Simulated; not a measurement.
# NaLi5: a closer look at a trial structure, part 2 of 4

This session takes a relaxed cell of NaLi5 and sets out to see whether it has a gap, which orbitals make up the states near it and how charge is shared, tighten the relaxation, test it by its phonons and see how the gap depends on the functional.

DFT PBE, scalar-relativistic, plane waves, PAW.

## Step 3: A stricter relaxation, on the response runs' mesh and smearing

input.yaml reads:

```yaml
crystal:
  lattice:
    - [2.6596391, -5.0476534, 0.0]
    - [2.6596391, 5.0476534, 0.0]
    - [-0.0258025, 0.0, 5.1448711]
  atoms:
    - { symbol: Na, position: [0.028604, 0.028604, 0.000269] }
    - { symbol: Li, position: [0.696897, 0.358252, 0.000199] }
    - { symbol: Li, position: [0.358252, 0.696897, 0.000199] }
    - { symbol: Li, position: [0.967975, 0.325961, 0.50021] }
    - { symbol: Li, position: [0.325961, 0.967975, 0.50021] }
    - { symbol: Li, position: [0.623905, 0.623905, 0.500174] }
basis:
  ecutwfc: 420
kpoints:
  mp_grid: { grid: [8, 8, 8] }
hamiltonian:
  xc: pbe
scf:
  occupations: { method: fermi_dirac, width: 0.15 }
output:
  forces: true
  stress: true
  eigenvalues: true
relax:
  adjacent_minimum: "off"
  f_tol: 0.001
  max_steps: 60
  cell: { stress_tol: 0.01 }
```

Run with:

```console
$ dft run input.yaml --threads 4 --pin off --max-ram 8192MiB --backend cpu --events-out ev --progress --plain --runs-dir out
```

Output:

```text
Warning: RAYON_NUM_THREADS=4 ignored (pool sized by the plan → 4); use --threads N
band count auto-derived: 19 (N_el = 24.0; filled up to band 12; 18 by the electrons, moments and atoms)
Engine: dft, aarch64-unknown-linux-gnu
Pseudopotentials: kind: paw
Pseudopotential: Na, paw, valence charge 9, recommended cutoff 420 eV (normal), Na.paw
Pseudopotential: Li, paw, valence charge 3, recommended cutoff 420 eV (normal), Li.paw
Functional definition: PBE
  parameter kappa = 0.804
  parameter beta = 0.06672455060314922
  exchange = pbe_x(kappa = kappa, mu = beta*pi^2/3)
  correlation = pbe_c(beta = beta)
Crystal: 6 atoms, lattice volume = 138.139 Å³
Basis set: ecut = 420 eV, 2697 PW (Γ), exchange–correlation on 80×80×72 points (8 copies of the dense FFT grid, shifted against one another)
Bands: 19, of which v1, the nominal top of the filled ones, is band 12 counted from 1 (11 counted from 0)
Symmetry: 2 space group operations
Space group: Cm (ITA 8), of the structure as read, at distance tolerance 5.2e-5 Å
k-points: 150 of 512 (time reversal used)
Non-local potential: Na, projectors of the file, l = 0: 3, l = 1: 2, l = 2: 1
Non-local potential: Li, projectors of the file, l = 0: 3, l = 1: 2, l = 2: 1
PAW form: soft (Blöchl's): semilocal exchange-correlation on the pseudo side does not see the compensation charge
PAW one-centre angular grid: Na, 110 points (default); XC on 64 Gauss nodes
PAW one-centre angular grid: Li, 110 points (default); XC on 64 Gauss nodes
Initial density: superposition of atomic densities (neutral atoms: chi_scale 0, normalization atom), corrected by the library's trained network
Initial wavefunctions: pseudopotential atomic-orbital guess
Functional: x = pbe(κ = 0.804, μ = 0.2195149727645171), c = pbe(β = 0.06672455060314922)
SCF iter   1: F=—  HF=-2509.762381 eV  |F-HF|=—  |Δ(HF+E_count)|=         —  Δρ=8.18e-4  dr2=2.39e-3  ethr=1.77e-3  ⟨swp⟩=4.3  Hψ=11768  notcnv=0
preconditioner: auto → Kerker (q_TF=auto, 2.038 Å⁻¹)  [metal: Δε(μ)=0.011 eV  Ē_g=4.116 eV  σ=0.150 eV  W_gap=0.02  n_scr=20 (ndim 8)  ℏωp=7.7 eV  f_vac=0.000  D(μ)=2.82/eV (n_scr^D=20)]
SCF iter   2: F=—  HF=-2509.761251 eV  |F-HF|=—  |Δ(HF+E_count)|=   1.13e-3  Δρ=5.40e-4  dr2=1.18e-3  ethr=9.96e-6  ⟨swp⟩=1.8  Hψ=5069  notcnv=0
SCF iter   3: F=—  HF=-2509.761038 eV  |F-HF|=—  |Δ(HF+E_count)|=   2.13e-4  Δρ=2.63e-4  dr2=9.10e-5  ethr=4.90e-6  ⟨swp⟩=1.7  Hψ=3456  notcnv=0
SCF iter   4: F=—  HF=-2509.760977 eV  |F-HF|=—  |Δ(HF+E_count)|=   6.03e-5  Δρ=5.65e-5  dr2=4.98e-6  ethr=3.79e-7  ⟨swp⟩=2.0  Hψ=4214  notcnv=0
SCF iter   5: F=—  HF=-2509.760972 eV  |F-HF|=—  |Δ(HF+E_count)|=   4.99e-6  Δρ=3.09e-5  dr2=7.17e-7  ethr=2.07e-8  ⟨swp⟩=2.0  Hψ=4285  notcnv=0
SCF iter   6: F=-2509.760972 eV  HF=-2509.760972 eV  |F-HF|=2.35e-8  |Δ(HF+E_count)|=   4.96e-7  Δρ=2.75e-6  dr2=3.97e-8  ethr=4.17e-10  ⟨swp⟩=3.1  Hψ=10221  notcnv=0
SCF 1 converged in 6 iterations: F = -2509.760972 eV  dr2 = 3.97e-8
relax step   1: F+E_penalty+E_count = -2509.76097183 eV  Δ(F+E_penalty+E_count) = +0.000e0 eV  max|allowed force component| = 1.394e-3 eV/Å  Δτ_max = 0.0000 Å  P = +0.036 GPa  Ω = 138.139 Å³  (6 SCF iters, dr2 threshold 1.00e-7 eV, accepted)
Crystal: 6 atoms, lattice volume = 138.395 Å³
Initial density: handed on by an earlier stage of this run
Initial wavefunctions: those handed on with the density
iter 1 solved again at ethr=2.44e-8 eV; its pass at ethr=3.10e-3 eV (dr2=5.85e-6 eV) is discarded
SCF iter   1: F=—  HF=-2509.761223 eV  |F-HF|=—  |Δ(HF+E_count)|=         —  Δρ=3.17e-5  dr2=4.65e-6  ethr=2.44e-8  ⟨swp⟩=2.0  Hψ=16023  notcnv=0
preconditioner: auto → Kerker (q_TF=auto, 2.037 Å⁻¹)  [metal: Δε(μ)=0.005 eV  Ē_g=4.110 eV  σ=0.150 eV  W_gap=0.01  n_scr=20 (ndim 8)  ℏωp=7.7 eV  f_vac=0.000  D(μ)=2.82/eV (n_scr^D=20)]
SCF iter   2: F=—  HF=-2509.761206 eV  |F-HF|=—  |Δ(HF+E_count)|=   1.72e-5  Δρ=2.14e-5  dr2=2.32e-6  ethr=1.94e-8  ⟨swp⟩=1.1  Hψ=2877  notcnv=0
SCF iter   3: F=—  HF=-2509.761205 eV  |F-HF|=—  |Δ(HF+E_count)|=   6.59e-7  Δρ=5.22e-6  dr2=5.37e-8  ethr=9.68e-9  ⟨swp⟩=2.0  Hψ=3288  notcnv=0
SCF iter   4: F=-2509.761205 eV  HF=-2509.761205 eV  |F-HF|=6.30e-9  |Δ(HF+E_count)|=   2.86e-8  Δρ=2.14e-6  dr2=1.10e-8  ethr=8.12e-11  ⟨swp⟩=4.0  Hψ=9163  notcnv=0
SCF 2 converged in 4 iterations: F = -2509.761205 eV  dr2 = 1.10e-8
relax step   2: F+E_penalty+E_count = -2509.76120544 eV  Δ(F+E_penalty+E_count) = -2.336e-4 eV  max|allowed force component| = 2.233e-3 eV/Å  Δτ_max = 0.0025 Å  P = +0.014 GPa  Ω = 138.395 Å³  energy of the carried Pulay correction = -1.840e-6 eV  (4 SCF iters, dr2 threshold 1.95e-8 eV, accepted)
Crystal: 6 atoms, lattice volume = 139.719 Å³
Basis set: ecut = 420 eV, 2733 PW (Γ), exchange–correlation on 80×80×72 points (8 copies of the dense FFT grid, shifted against one another)
iter 1 solved again at ethr=3.79e-6 eV; its pass at ethr=3.10e-3 eV (dr2=9.10e-4 eV) is discarded
SCF iter   1: F=—  HF=-2509.762576 eV  |F-HF|=—  |Δ(HF+E_count)|=         —  Δρ=4.17e-4  dr2=9.14e-4  ethr=3.79e-6  ⟨swp⟩=1.1  Hψ=17737  notcnv=0
preconditioner: auto → Kerker (q_TF=auto, 2.034 Å⁻¹)  [metal: Δε(μ)=0.004 eV  Ē_g=4.088 eV  σ=0.150 eV  W_gap=0.01  n_scr=20 (ndim 8)  ℏωp=7.7 eV  f_vac=0.000  D(μ)=2.85/eV (n_scr^D=20)]
SCF iter   2: F=—  HF=-2509.762454 eV  |F-HF|=—  |Δ(HF+E_count)|=   1.23e-4  Δρ=2.80e-4  dr2=4.39e-4  ethr=3.79e-6  ⟨swp⟩=1.0  Hψ=2850  notcnv=0
SCF iter   3: F=—  HF=-2509.762347 eV  |F-HF|=—  |Δ(HF+E_count)|=   1.07e-4  Δρ=4.10e-5  dr2=7.55e-6  ethr=1.83e-6  ⟨swp⟩=1.9  Hψ=3130  notcnv=0
SCF iter   4: F=—  HF=-2509.762320 eV  |F-HF|=—  |Δ(HF+E_count)|=   2.73e-5  Δρ=9.62e-6  dr2=1.85e-7  ethr=3.14e-8  ⟨swp⟩=2.1  Hψ=3333  notcnv=0
SCF iter   5: F=—  HF=-2509.762320 eV  |F-HF|=—  |Δ(HF+E_count)|=   6.50e-8  Δρ=4.60e-6  dr2=4.62e-8  ethr=7.71e-10  ⟨swp⟩=2.0  Hψ=4228  notcnv=0
SCF iter   6: F=-2509.762320 eV  HF=-2509.762320 eV  |F-HF|=3.05e-9  |Δ(HF+E_count)|=   1.09e-8  Δρ=1.57e-6  dr2=4.81e-9  ethr=3.57e-11  ⟨swp⟩=3.0  Hψ=10058  notcnv=0
SCF 3 converged in 6 iterations: F = -2509.762320 eV  dr2 = 4.81e-9
relax step   3: F+E_penalty+E_count = -2509.76231969 eV  Δ(F+E_penalty+E_count) = -1.114e-3 eV  max|allowed force component| = 1.411e-2 eV/Å  Δτ_max = 0.0387 Å  P = -0.099 GPa  Ω = 139.719 Å³  energy of the carried Pulay correction = -1.130e-5 eV  (6 SCF iters, dr2 threshold 8.58e-9 eV, accepted)
[... from here on, the SCF cycles and remarks between the steps are left out ...]
relax step   4: F+E_penalty+E_count = -2509.75585917 eV  Δ(F+E_penalty+E_count) = +6.461e-3 eV  max|allowed force component| = 3.698e-2 eV/Å  Δτ_max = 0.1439 Å  P = -0.307 GPa  Ω = 142.278 Å³  energy of the carried Pulay correction = -2.934e-5 eV  (6 SCF iters, dr2 threshold 5.20e-8 eV, rejected (line search))
relax step   5: F+E_penalty+E_count = -2509.76393957 eV  Δ(F+E_penalty+E_count) = -1.620e-3 eV  max|allowed force component| = 2.905e-2 eV/Å  Δτ_max = 0.0468 Å  P = -0.102 GPa  Ω = 139.711 Å³  energy of the carried Pulay correction = -1.125e-5 eV  (9 SCF iters, accepted)
relax step   6: F+E_penalty+E_count = -2509.76281136 eV  Δ(F+E_penalty+E_count) = +1.128e-3 eV  max|allowed force component| = 8.220e-2 eV/Å  Δτ_max = 0.0967 Å  P = -0.041 GPa  Ω = 139.156 Å³  energy of the carried Pulay correction = -7.288e-6 eV  (6 SCF iters, dr2 threshold 5.66e-8 eV, rejected (line search))
relax step   7: F+E_penalty+E_count = -2509.76586255 eV  Δ(F+E_penalty+E_count) = -1.923e-3 eV  max|allowed force component| = 1.985e-2 eV/Å  Δτ_max = 0.0472 Å  P = -0.029 GPa  Ω = 138.939 Å³  energy of the carried Pulay correction = -5.742e-6 eV  (10 SCF iters, accepted)
relax step   8: F+E_penalty+E_count = -2509.76624314 eV  Δ(F+E_penalty+E_count) = -3.806e-4 eV  max|allowed force component| = 2.728e-2 eV/Å  Δτ_max = 0.0477 Å  P = +0.005 GPa  Ω = 138.479 Å³  energy of the carried Pulay correction = -2.439e-6 eV  (6 SCF iters, dr2 threshold 2.46e-8 eV, accepted)
relax step   9: F+E_penalty+E_count = -2509.76379538 eV  Δ(F+E_penalty+E_count) = +2.448e-3 eV  max|allowed force component| = 2.005e-2 eV/Å  Δτ_max = 0.0722 Å  P = -0.018 GPa  Ω = 138.746 Å³  energy of the carried Pulay correction = -4.359e-6 eV  (6 SCF iters, dr2 threshold 4.65e-8 eV, rejected (line search))
relax step  10: F+E_penalty+E_count = -2509.76688716 eV  Δ(F+E_penalty+E_count) = -6.440e-4 eV  max|allowed force component| = 1.346e-3 eV/Å  Δτ_max = 0.0116 Å  P = -0.001 GPa  Ω = 138.564 Å³  energy of the carried Pulay correction = -3.055e-6 eV  (9 SCF iters, accepted)
relax step  11: F+E_penalty+E_count = -2509.76690417 eV  Δ(F+E_penalty+E_count) = -1.701e-5 eV  max|allowed force component| = 8.746e-4 eV/Å  Δτ_max = 0.0030 Å  P = -0.001 GPa  Ω = 138.579 Å³  energy of the carried Pulay correction = -3.158e-6 eV  (6 SCF iters, dr2 threshold 3.31e-10 eV, accepted)
relax step  12: F+E_penalty+E_count = -2509.76690800 eV  Δ(F+E_penalty+E_count) = -3.835e-6 eV  max|allowed force component| = 3.510e-4 eV/Å  Δτ_max = 0.0021 Å  P = -0.000 GPa  Ω = 138.568 Å³  energy of the carried Pulay correction = -3.082e-6 eV  (7 SCF iters, accepted)
Initial wavefunctions: pseudopotential atomic-orbital guess (no wavefunctions were taken with the density)
iter 1 solved again at ethr=2.09e-8 eV; its pass at ethr=3.10e-3 eV (dr2=5.01e-6 eV) is discarded
SCF iter   1: F=—  HF=-2509.766552 eV  |F-HF|=—  |Δ(HF+E_count)|=         —  Δρ=2.09e-4  dr2=1.38e-6  ethr=2.09e-8  ⟨swp⟩=3.1  Hψ=19922  notcnv=0
SCF iter   2: F=—  HF=-2509.766799 eV  |F-HF|=—  |Δ(HF+E_count)|=   2.47e-4  Δρ=1.05e-4  dr2=3.36e-7  ethr=5.76e-9  ⟨swp⟩=2.9  Hψ=5536  notcnv=0
SCF iter   3: F=—  HF=-2509.766887 eV  |F-HF|=—  |Δ(HF+E_count)|=   8.73e-5  Δρ=4.40e-6  dr2=1.09e-8  ethr=1.40e-9  ⟨swp⟩=2.0  Hψ=4971  notcnv=0
SCF iter   4: F=—  HF=-2509.766887 eV  |F-HF|=—  |Δ(HF+E_count)|=   1.28e-7  Δρ=1.50e-6  dr2=5.36e-9  ethr=4.56e-11  ⟨swp⟩=2.0  Hψ=3734  notcnv=0
SCF iter   5: F=—  HF=-2509.766887 eV  |F-HF|=—  |Δ(HF+E_count)|=   8.98e-9  Δρ=3.99e-7  dr2=1.43e-10  ethr=2.23e-11  ⟨swp⟩=2.0  Hψ=3375  notcnv=0
SCF iter   6: F=—  HF=-2509.766887 eV  |F-HF|=—  |Δ(HF+E_count)|=  1.72e-10  Δρ=8.47e-8  dr2=2.65e-11  ethr=1.00e-12  ⟨swp⟩=2.5  Hψ=4290  notcnv=0
SCF iter   7: F=-2509.766887 eV  HF=-2509.766887 eV  |F-HF|=9.09e-13  |Δ(HF+E_count)|=  8.64e-12  Δρ=2.15e-8  dr2=2.03e-12  ethr=1.00e-12  ⟨swp⟩=4.0  Hψ=10678  notcnv=0
SCF 13 converged in 7 iterations: F = -2509.766887 eV  dr2 = 2.03e-12
relax step  13: F+E_penalty+E_count = -2509.76688680 eV  Δ(F+E_penalty+E_count) = +2.120e-5 eV  max|allowed force component| = 3.604e-4 eV/Å  Δτ_max = 0.0000 Å  P = +0.000 GPa  Ω = 138.568 Å³  stress off target by 9.56e-4 GPa  SCF on the basis re-selected at this cell (its energy is not comparable with the rows above)  (7 SCF iters)
basis re-selected at this cell: Δ(F+E_penalty+E_count) = +2.120e-5 eV, ΔP = +0.001 GPa vs the last step (what re-selecting the basis moved, of the pressure what is left beyond the Pulay correction that the steps carried, after the strain that the cell walked since its last selection, with what the two solves' SCF thresholds leave and, on support functions, any second-order correction that the steps lacked; it is no measure of the basis error at this ecutwfc). This SCF's stress stands 9.56e-4 GPa from its target on what of the cell is left free (relax.cell.stress_tol is 1.00e-2 GPa) and its largest allowed force component is 3.60e-4 eV/Å (relax.f_tol is 1.00e-3 eV/Å): within both
SCF converged after 7 iterations
Free energy (F): -2509.766887 eV
Harris-Foulkes:  -2509.766887 eV  (|F-HF|=9.09e-13)
Internal energy: -2509.558138 eV  (E = F + TS)
E sigma→0 (E₀):  -2509.662512 eV
Entropy (-TS):   -0.208749 eV (-34.792 meV/atom)
Fermi energy:    1.215567 eV
--- Per-component energies (eV) ---
  E_band       = -697.129497
  E_kinetic    = 225.680313
  E_local      = -2192.306608  (includes V_loc(G=0)·N_el)
  E_nonlocal   = -51.056813
  E_hartree    = 768.650160
  E_xc         = -88.468235
  E_vxc        = -113.785340  (∫ρ·V_xc dr)
  E_paw        = -368.136466  (= ΣΔE_a)
  E_vpaw       = -102.961426  (= ΣTr[D̂ρ^β])
  E_aug_tail   = 0.000052  (compensation charges beyond the density's cutoff)
  E_ewald      = -803.920541
  E_smearing   = -0.208749  (= −TS)
  E_closure    = 0.000000  (closes the sum)
  Σ components = -2509.766887   (vs F -2509.766887, Δ=0.00e0)
--- Forces (eV/Å), atoms counted from 1 ---
  atom   1  Na    -0.00004388    -0.00000000     0.00002044
  atom   2  Li     0.00004510     0.00000926    -0.00006169
  atom   3  Li     0.00004510    -0.00000926    -0.00006169
  atom   4  Li    -0.00006216    -0.00036035    -0.00008419
  atom   5  Li    -0.00006216     0.00036035    -0.00008419
  atom   6  Li     0.00007800     0.00000000     0.00027121
  max |Σ_I F_I| component: 9.86e-8 eV/Å
--- Stress (GPa, compression-positive) ---
        0.000403      -0.000000      -0.000721
       -0.000000      -0.000176      -0.000000
       -0.000721      -0.000000       0.000016
  P = ⅓ Tr σ = 0.0001 GPa (0.001 kbar)
--- Band table (eV; the first three rows and the last of 150) ---
  k-point 0: bands = ["-51.1871", "-45.5605", "-45.5549", "-45.5116", "-45.5038", "-45.5038", "-23.1147", "-23.1147", "-23.1145", "-2.3125", "1.3707", "2.4052", "2.4055", "2.8918", "3.3301", "3.3713", "3.3716", "3.7283", "6.8996"]
  k-point 1: bands = ["-51.1871", "-45.5604", "-45.5549", "-45.5117", "-45.5038", "-45.5038", "-23.1147", "-23.1147", "-23.1146", "-2.2413", "0.9424", "2.4797", "2.4800", "2.8923", "3.3771", "3.3774", "3.3869", "4.2924", "6.5741"]
  k-point 2: bands = ["-51.1871", "-45.5602", "-45.5549", "-45.5119", "-45.5038", "-45.5038", "-23.1147", "-23.1147", "-23.1147", "-2.0283", "0.1803", "2.6923", "2.6924", "2.8935", "3.4009", "3.4013", "3.4985", "5.5016", "5.5848"]
  k-point 149: bands = ["-51.1871", "-45.5583", "-45.5566", "-45.5086", "-45.5068", "-45.5044", "-23.1149", "-23.1149", "-23.1147", "0.0528", "0.0649", "0.1862", "0.2283", "1.8841", "2.0674", "4.1394", "4.1724", "7.8168", "8.1248"]
--- Relaxed structure (12 steps of the walk, 9 accepted, 1 SCFs on fresh bases) ---
  F+E_penalty+E_count = -2509.76688680 eV   max|allowed force component| = 3.604e-4 eV/Å   (the final SCF, on the basis selected at the relaxed cell)
  cell:  # Å, volume = 138.5681 Å³
    - [2.7788629872468955, -4.813647241845048, 0.007297433620753894]
    - [2.7788629872468955, 4.813647241845048, 0.00729743362075391]
    - [-0.0128428164892195, 7.692515355147169e-18, 5.179515109286982]
  atoms:
    - { symbol: Na, position: [0.00029304304458944313, 0.00029304304458944313, 0.0002034691668110128] }
    - { symbol: Li, position: [0.6669510130095343, 0.33361015899437846, 0.00021861057245421223] }
    - { symbol: Li, position: [0.33361015899437846, 0.6669510130095343, 0.00021861057245421223] }
    - { symbol: Li, position: [1.0002225449077977, 0.3545449418540207, 0.5002197838982356] }
    - { symbol: Li, position: [0.3545449418540207, 1.0002225449077977, 0.5002197838982356] }
    - { symbol: Li, position: [0.6459722981896797, 0.6459722981896797, 0.5001807418918097] }
```

Wall time 1.7 min (4 threads of Arm Neoverse V2, shared host); peak memory 0.68 GiB.

Relaxation path:

| step | energy from step 1 (eV/cell) | largest force component (eV/Å) | pressure (GPa) | volume (Å³) |
| --- | --- | --- | --- | --- |
| 1 | 0.0000 | 0.0014 | 0.04 | 138.14 |
| 2 | -0.0002 | 0.0022 | 0.01 | 138.40 |
| 3 | -0.0013 | 0.0141 | -0.10 | 139.72 |
| 4 | 0.0051 | 0.0370 | -0.31 | 142.28 |
| 5 | -0.0030 | 0.0291 | -0.10 | 139.71 |
| 6 | -0.0018 | 0.0822 | -0.04 | 139.16 |
| 7 | -0.0049 | 0.0198 | -0.03 | 138.94 |
| 8 | -0.0053 | 0.0273 | 0.00 | 138.48 |
| 9 | -0.0028 | 0.0200 | -0.02 | 138.75 |
| 10 | -0.0059 | 0.0013 | 0.00 | 138.56 |
| 11 | -0.0059 | 0.0009 | 0.00 | 138.58 |
| 12 | -0.0059 | 0.0004 | 0.00 | 138.57 |
| 13 | -0.0059 | 0.0004 | 0.00 | 138.57 |

Step 1 is the start. Step 13 repeats the geometry before it on a plane-wave basis chosen anew for that cell, so its energy need not be comparable with the rows above. Steps 4, 6, 9 were tried and not accepted.

Lengths and angles in the start's conventional setting:

|  | before | after | change |
| --- | --- | --- | --- |
| a (Å) | 5.319 | 5.558 | +4.5 % |
| b (Å) | 10.095 | 9.627 | -4.6 % |
| c (Å) | 5.145 | 5.180 | +0.7 % |
| β (°) | 90.29 | 89.99 | -0.3 % |
| volume (Å³/atom) | 23.02 | 23.09 | +0.3 % |
| shortest distance (Å) | 3.021 | 3.113 | +3.0 % |
| space group (0.01 Å) | Cm | P-62m | changed |

The run keeps the 2 symmetry operations of the start, so it could not have lowered the symmetry.

[end of part 2 of 4]
